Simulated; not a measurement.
# C3O: what a guessed cell relaxes into, part 3 of 3

Where does this trial cell of C3O go when cell and atoms are let free?

DFT PBE+D3(BJ), scalar-relativistic, plane waves, PAW.

**6. Relaxation on the finer mesh**

The end of the coarse run is made exact in the group found at a tolerance of 0.06 Å and reduced to its primitive cell.

The input, input.yaml:

```yaml
crystal:
  lattice:
    - [3.198053312, 0.0, 0.0]
    - [0.0, 3.198053312, 0.0]
    - [0.0, 0.0, 3.198053312]
  atoms:
    - { symbol: C, position: [0.0, 0.5, 0.5] }
    - { symbol: C, position: [0.5, 0.5, 0.0] }
    - { symbol: C, position: [0.5, 0.0, 0.5] }
    - { symbol: O, position: [0.0, 0.0, 0.0] }
basis:
  ecutwfc: 420
kpoints:
  mp_grid: { grid: [14, 14, 14] }
hamiltonian:
  xc: pbe
  dispersion: d3bj
scf:
  occupations: { method: gaussian, width: 0.1 }
output:
  forces: true
  stress: true
  eigenvalues: true
  write_density: true
  write_potential: true
  elf: true
  volumetric_format: npy
relax:
  adjacent_minimum: "off"
  f_tol: 0.01
  max_steps: 80
  cell: { stress_tol: 0.05 }
```

Started as:

```
dft run input.yaml --threads 1 --pin off --max-ram 2560MiB --backend cpu --events-out ev --progress --plain --runs-dir out
```

The program printed:

```text
Warning: RAYON_NUM_THREADS=1 ignored (pool sized by the plan → 1); use --threads N
Engine: dft, aarch64-unknown-linux-gnu
Pseudopotentials: kind: paw
Pseudopotential: C, paw, valence charge 4, recommended cutoff 420 eV (normal), C.paw
Pseudopotential: O, paw, valence charge 6, recommended cutoff 420 eV (normal), O.paw
Functional definition: PBE
  parameter kappa = 0.804
  parameter beta = 0.06672455060314922
  exchange = pbe_x(kappa = kappa, mu = beta*pi^2/3)
  correlation = pbe_c(beta = beta)
Crystal: 4 atoms, lattice volume = 32.708 Å³
Basis set: ecut = 420 eV, 619 PW (Γ), exchange–correlation on 48×48×48 points (8 copies of the dense FFT grid, shifted against one another)
Bands: 13, of which v1, the nominal top of the filled ones, is band 9 counted from 1 (8 counted from 0)
Symmetry: 48 space group operations
Space group: Pm-3m (ITA 221), of the structure as read, at distance tolerance 3.2e-5 Å
k-points: 120 of 2744
Non-local potential: C, projectors of the file, l = 0: 2, l = 1: 2, l = 2: 1
Non-local potential: O, projectors of the file, l = 0: 2, l = 1: 2, l = 2: 1
PAW form: soft (Blöchl's): semilocal exchange-correlation on the pseudo side does not see the compensation charge
PAW one-centre angular grid: C, 110 points (default); XC on 64 Gauss nodes
PAW one-centre angular grid: O, 110 points (default); XC on 64 Gauss nodes
Initial density: superposition of atomic densities (neutral atoms: chi_scale 0, normalization atom), corrected by the library's trained network
Initial wavefunctions: pseudopotential atomic-orbital guess
Functional: x = pbe(κ = 0.804, μ = 0.2195149727645171), c = pbe(β = 0.06672455060314922)
SCF iter   1: F=—  HF=-1302.826761 eV  |F-HF|=—  |Δ(HF+E_count)|=         —  Δρ=1.13e-2  dr2=2.94e-2  ethr=1.77e-3  ⟨swp⟩=5.0  Hψ=7843  notcnv=0
preconditioner: auto → none  [metal: Δε(μ)=0.009 eV  Ē_g=8.910 eV  σ=0.100 eV  W_gap=0.05  n_scr=6 (ndim 8)  ℏωp=27.5 eV  f_vac=0.000  D(μ)=2.06/eV (n_scr^D=18)  sad-step TF]
SCF iter   2: F=—  HF=-1302.820578 eV  |F-HF|=—  |Δ(HF+E_count)|=   6.18e-3  Δρ=5.62e-3  dr2=7.57e-3  ethr=1.63e-4  ⟨swp⟩=1.0  Hψ=2520  notcnv=0  defer=1
SCF iter   3: F=—  HF=-1302.818764 eV  |F-HF|=—  |Δ(HF+E_count)|=   1.81e-3  Δρ=4.42e-4  dr2=1.92e-5  ethr=4.20e-5  ⟨swp⟩=2.5  Hψ=2691  notcnv=0  defer=1
SCF iter   4: F=—  HF=-1302.818738 eV  |F-HF|=—  |Δ(HF+E_count)|=   2.53e-5  Δρ=9.08e-5  dr2=1.34e-6  ethr=1.07e-7  ⟨swp⟩=2.4  Hψ=2677  notcnv=0  defer=1
iter 5 did not close the SCF: its close was put off for the readings that it lacked (scf_convergence_deferred on its scf_iter line)
SCF iter   5: F=-1302.818739 eV  HF=-1302.818739 eV  |F-HF|=4.52e-9  |Δ(HF+E_count)|=   6.62e-7  Δρ=1.57e-5  dr2=2.49e-8  ethr=7.44e-9  ⟨swp⟩=2.0  Hψ=2630  notcnv=0  defer=1
SCF iter   6: F=-1302.818739 eV  HF=-1302.818739 eV  |F-HF|=7.53e-11  |Δ(HF+E_count)|=   7.47e-9  Δρ=1.02e-6  dr2=1.34e-10  ethr=1.38e-10  ⟨swp⟩=4.3  Hψ=8038  notcnv=0
the search or the solves at the SCF's close seem to have found levels that the self-consistency loop had missed (the run counts 1). By its estimate they hold under 1e-12 electrons; where the run keeps them, the occupations were computed again with them
WARN: dispersion: an atom stands within reach of a switch of its C6 between two reference coordination numbers of its element: through that C6 alone, e_disp changes by 0.025 eV or more while the distances to its neighbours run over a stretch of 0.05 Å that contains this geometry (sites counted from 0 in the run's list of atoms or, in a supercell that it derives, in that cell's: here a list of 4) — site 0 (C): coordination number 1.314 (about 0.96 to 1.66 with every neighbour 0.05 Å farther or nearer), switch near 1.493 between the references 0.987 (weight 0.81) and 1.998 (weight 0.19), e_disp changing by some 0.05 eV; site 1 (C): coordination number 1.314 (about 0.96 to 1.66 with every neighbour 0.05 Å farther or nearer), switch near 1.493 between the references 0.987 (weight 0.81) and 1.998 (weight 0.19), e_disp changing by some 0.05 eV; site 2 (C): coordination number 1.314 (about 0.96 to 1.66 with every neighbour 0.05 Å farther or nearer), switch near 1.493 between the references 0.987 (weight 0.81) and 1.998 (weight 0.19), e_disp changing by some 0.05 eV; some 0.16 eV in sum. This is how the published method behaves, and the energy and the forces stay consistent. Where you compare this geometry's total energy with another's, compare their components.e_disp too, and, where the geometries are yours to choose, keep both on one side of the switch, which a site's coordination number tells: a relaxation that ends in reach of it can search the other side under relax.adjacent_minimum: search, except where no move that the cell, the constraints and the symmetry allow carries the atom there
SCF 1 converged in 6 iterations: F = -1302.818739 eV  dr2 = 1.34e-10
relax step   1: F+E_penalty+E_count = -1302.81873910 eV  Δ(F+E_penalty+E_count) = +0.000e0 eV  max|allowed force component| = 3.731e-30 eV/Å  Δτ_max = 0.0000 Å  P = -0.652 GPa  Ω = 32.708 Å³  (6 SCF iters, dr2 threshold 1.00e-7 eV, accepted)
[... 16 lines left out ...]
relax step   2: F+E_penalty+E_count = -1302.81924176 eV  Δ(F+E_penalty+E_count) = -5.027e-4 eV  max|allowed force component| = 7.313e-31 eV/Å  Δτ_max = 0.0000 Å  P = +0.780 GPa  Ω = 32.598 Å³  energy of the carried Pulay correction = +5.437e-4 eV  (6 SCF iters, dr2 threshold 4.00e-7 eV, rejected (line search))
[... 12 lines left out ...]
relax step   3: F+E_penalty+E_count = -1302.81909031 eV  Δ(F+E_penalty+E_count) = -3.512e-4 eV  max|allowed force component| = 5.654e-30 eV/Å  Δτ_max = 0.0000 Å  P = -0.005 GPa  Ω = 32.658 Å³  energy of the carried Pulay correction = +2.477e-4 eV  (6 SCF iters, accepted)
[... 17 lines left out ...]
relax step   4: F+E_penalty+E_count = -1302.81884337 eV  Δ(F+E_penalty+E_count) = +2.469e-4 eV  max|allowed force component| = 4.010e-30 eV/Å  Δτ_max = 0.0000 Å  P = -0.020 GPa  Ω = 32.658 Å³  stress off target by 1.99e-2 GPa  SCF on the basis re-selected at this cell (its energy is not comparable with the rows above)  (8 SCF iters)
basis re-selected at this cell: Δ(F+E_penalty+E_count) = +2.469e-4 eV, ΔP = -0.014 GPa vs the last step (what re-selecting the basis moved, of the pressure what is left beyond the Pulay correction that the steps carried, after the strain that the cell walked since its last selection, with what the two solves' SCF thresholds leave and, on support functions, any second-order correction that the steps lacked; it is no measure of the basis error at this ecutwfc). This SCF's stress stands 1.99e-2 GPa from its target on what of the cell is left free (relax.cell.stress_tol is 5.00e-2 GPa) and its largest allowed force component is 4.01e-30 eV/Å (relax.f_tol is 1.00e-2 eV/Å): within both
dispersion: the relaxed geometry stands within reach of a switch of an atom's C6, across which e_disp changes (each atom's share, over what another start of this relaxation can change, counted as every distance, since the cell relaxes too: site 0 (C), some 0.03 eV, crossed with nearer neighbours; site 1 (C), some 0.03 eV, crossed with nearer neighbours; site 2 (C), some 0.03 eV, crossed with nearer neighbours; some 0.09 eV in sum): a start on the other side of the switch can end at another minimum, lower or higher, and the walk did not compare the two: the deck asks for no search across the switch (relax.adjacent_minimum is not search) (hamiltonian.dispersion, Limitations)
SCF converged after 8 iterations
Free energy (F): -1302.818843 eV
Harris-Foulkes:  -1302.818843 eV  (|F-HF|=0.00e0)
Internal energy: -1302.808571 eV  (E = F + TS)
E sigma→0 (E₀):  -1302.813707 eV
Entropy (-TS):   -0.010273 eV (-2.568 meV/atom)
Fermi energy:    8.062332 eV
--- Per-component energies (eV) ---
  E_band       = 14.749207
  E_kinetic    = 390.736466
  E_local      = -436.185997  (includes V_loc(G=0)·N_el)
  E_nonlocal   = 135.562296
  E_hartree    = 113.985889
  E_xc         = -207.525769
  E_vxc        = -258.942488  (∫ρ·V_xc dr)
  E_paw        = -446.706296  (= ΣΔE_a)
  E_vpaw       = -44.395006  (= ΣTr[D̂ρ^β])
  E_aug_tail   = 0.002160  (compensation charges beyond the density's cutoff)
  E_ewald      = -851.744682
  E_disp       = -0.932637  (pairwise vdW)
  E_smearing   = -0.010273  (= −TS)
  E_closure    = -0.000000  (closes the sum)
  Σ components = -1302.818843   (vs F -1302.818843, Δ=0.00e0)
--- Forces (eV/Å), atoms counted from 1 ---
  atom   1  C     -0.00000000     0.00000000    -0.00000000
  atom   2  C     -0.00000000    -0.00000000    -0.00000000
  atom   3  C     -0.00000000     0.00000000    -0.00000000
  atom   4  O     -0.00000000     0.00000000     0.00000000
  max |Σ_I F_I| component: 9.20e-30 eV/Å
--- Stress (GPa, compression-positive) ---
       -0.019906       0.000000       0.000000
        0.000000      -0.019906       0.000000
        0.000000       0.000000      -0.019906
  P = ⅓ Tr σ = -0.0199 GPa (-0.199 kbar)
--- Band table (eV; the first three rows and the last of 120) ---
  k-point 0: bands = ["-11.8931", "-4.5003", "1.8524", "1.8524", "1.8524", "2.4858", "2.4858", "7.7580", "7.7580", "7.7580", "10.2745", "10.2745", "10.2745"]
  k-point 1: bands = ["-11.8554", "-4.5459", "1.0778", "1.9075", "1.9075", "2.5158", "3.3509", "7.6891", "7.7147", "7.7147", "10.1645", "10.2081", "10.2081"]
  k-point 2: bands = ["-11.7459", "-4.6899", "0.2092", "2.0715", "2.0715", "2.6026", "4.4811", "7.5231", "7.5588", "7.5588", "9.8651", "10.0588", "10.0588"]
  k-point 119: bands = ["-9.9243", "-0.8869", "-0.8869", "-0.8869", "0.3556", "0.3556", "0.3556", "0.5886", "9.8237", "9.8237", "9.8237", "13.6129", "13.6129"]
--- Relaxed structure (3 steps of the walk, 2 accepted, 1 SCFs on fresh bases) ---
  F+E_penalty+E_count = -1302.81884337 eV   max|allowed force component| = 4.010e-30 eV/Å   (the final SCF, on the basis selected at the relaxed cell)
  cell:  # Å, volume = 32.6579 Å³
    - [3.196412905428263, 3.209883240645393e-35, 0.0]
    - [3.209883240645393e-35, 3.196412905428263, 0.0]
    - [0.0, 0.0, 3.196412905428263]
  atoms:
    - { symbol: C, position: [6.4948182455240354e-49, 0.49999999999999994, 0.49999999999999994] }
    - { symbol: C, position: [0.49999999999999994, 0.49999999999999994, -2.585245261191315e-49] }
    - { symbol: C, position: [0.49999999999999994, -3.675051476376769e-50, 0.49999999999999994] }
    - { symbol: O, position: [-5.054600217570607e-48, -1.782927766338838e-49, 3.833294697628502e-49] }
```

Run time: 11 s. Hardware: 1 thread of Arm Neoverse V2, shared host; peak memory 0.33 GiB.

Step by step:

| step | energy from step 1 (eV/cell) | largest force component (eV/Å) | pressure (GPa) | volume (Å³) |
| --- | --- | --- | --- | --- |
| 1 | 0.0000 | 0.0000 | -0.65 | 32.71 |
| 2 | -0.0005 | 0.0000 | 0.78 | 32.60 |
| 3 | -0.0004 | 0.0000 | -0.01 | 32.66 |
| 4 | -0.0001 | 0.0000 | -0.02 | 32.66 |

Step 1 is the start. Step 4 repeats the geometry before it on a plane-wave basis chosen anew for that cell, so its energy need not be comparable with the rows above. Step 2 was tried and not accepted.

|  | before | after | change |
| --- | --- | --- | --- |
| a (Å) | 3.198 | 3.196 | -0.1 % |
| b (Å) | 3.198 | 3.196 | -0.1 % |
| c (Å) | 3.198 | 3.196 | -0.1 % |
| volume (Å³/atom) | 8.18 | 8.16 | -0.2 % |
| shortest distance (Å) | 2.261 | 2.260 | -0.1 % |
| space group (0.01 Å) | Pm-3m | Pm-3m | same |

The run keeps the 48 symmetry operations of the start, so it could not have lowered the symmetry.

Density in a lattice plane of the grid's cell (edges 3.20 and 3.20 Å, at 1.000 of the third edge), which holds C and O.

Ten even steps from '0' (0.10 e/Å³) to '9' (7.69 e/Å³):
```
986421000000000000012468
665321000000000000012356
433210000000000000001233
111100000000000000000111
000000000000000000000000
000000000000000000000000
000000000111111100000000
000000000111111100000000
000000001111111110000000
000000001111111110000000
000000001111111110000000
000000000111111100000000
000000000111111100000000
000000000000000000000000
000000000000000000000000
111100000000000000000111
433210000000000000001233
665321000000000000012356
986421000000000000012468
997531000000000000013579
```
Columns run along the first of these edges and rows up along the second, over one cell in 24 and 20 even steps from the bottom left corner. Atoms in the plane (fractional): C at (0.50, 0.50), O at (1.00, 0.00).

ELF in the same plane.

Ten even steps from '0' (0.04) to '9' (0.81):
```
578999742000000024799987
889998631000000013689998
999986421112221112468999
999864212234543221246899
876532123578887532123567
443211246899999864211234
111112478998889987421111
000023689986668998632000
000025899864346899852000
000135899742124799853100
000025899864346899852000
000023689986668998632000
111112478998889987421111
443211246899999864211234
876532123578887532123567
999864212234543221246899
999986421112221112468999
889998631000000013689998
578999742000000024799987
357999852000000025899975
```
Columns run along the first of these edges and rows up along the second, over one cell in 24 and 20 even steps from the bottom left corner. Atoms in the plane (fractional): C at (0.50, 0.50), O at (1.00, 0.00).

Both are smooth fields of the valence electrons: close to the nuclei they are not physical.

Outside the cores ELF peaks at 0.87 beside C, off the lines to its neighbours, 0.6 Å from C; 0.82 in the shell around O, 0.6 Å from O.

**7. Outcome**

What follows sums up all 3 parts. Changes of volume or cell count from the first structure of part 1.

| quantity | value |
| --- | --- |
| symmetry at the end (tolerance 0.05 Å) | space group Pm-3m (No. 221) |
| conventional cell | a = 3.196 Å, b = 3.196 Å, c = 3.196 Å, α = 90.00°, β = 90.00°, γ = 90.00° |
| volume | 8.16 Å³/atom |
| energy over the elements (uncorrected; H, N, O, F and Cl as molecules) | +3.85 eV/atom |
| gap on the mesh | none (metal) |

In words: The space group Pm-3m (No. 221) is kept, and the volume per atom shrinks by 27.6 % from the first guess. With a positive formation energy it can't be a ground state. No finished test with a distortion of lower symmetry is shown, so the end may be a saddle point. Near these geometries the D3 coefficients change with coordination, as the log warns; steps in energy, slope or pressure can stem from that. A spin-polarised run here lost its starting moments, which speaks against magnetism, though one start doesn't rule it out. Other magnetic orders were not searched.
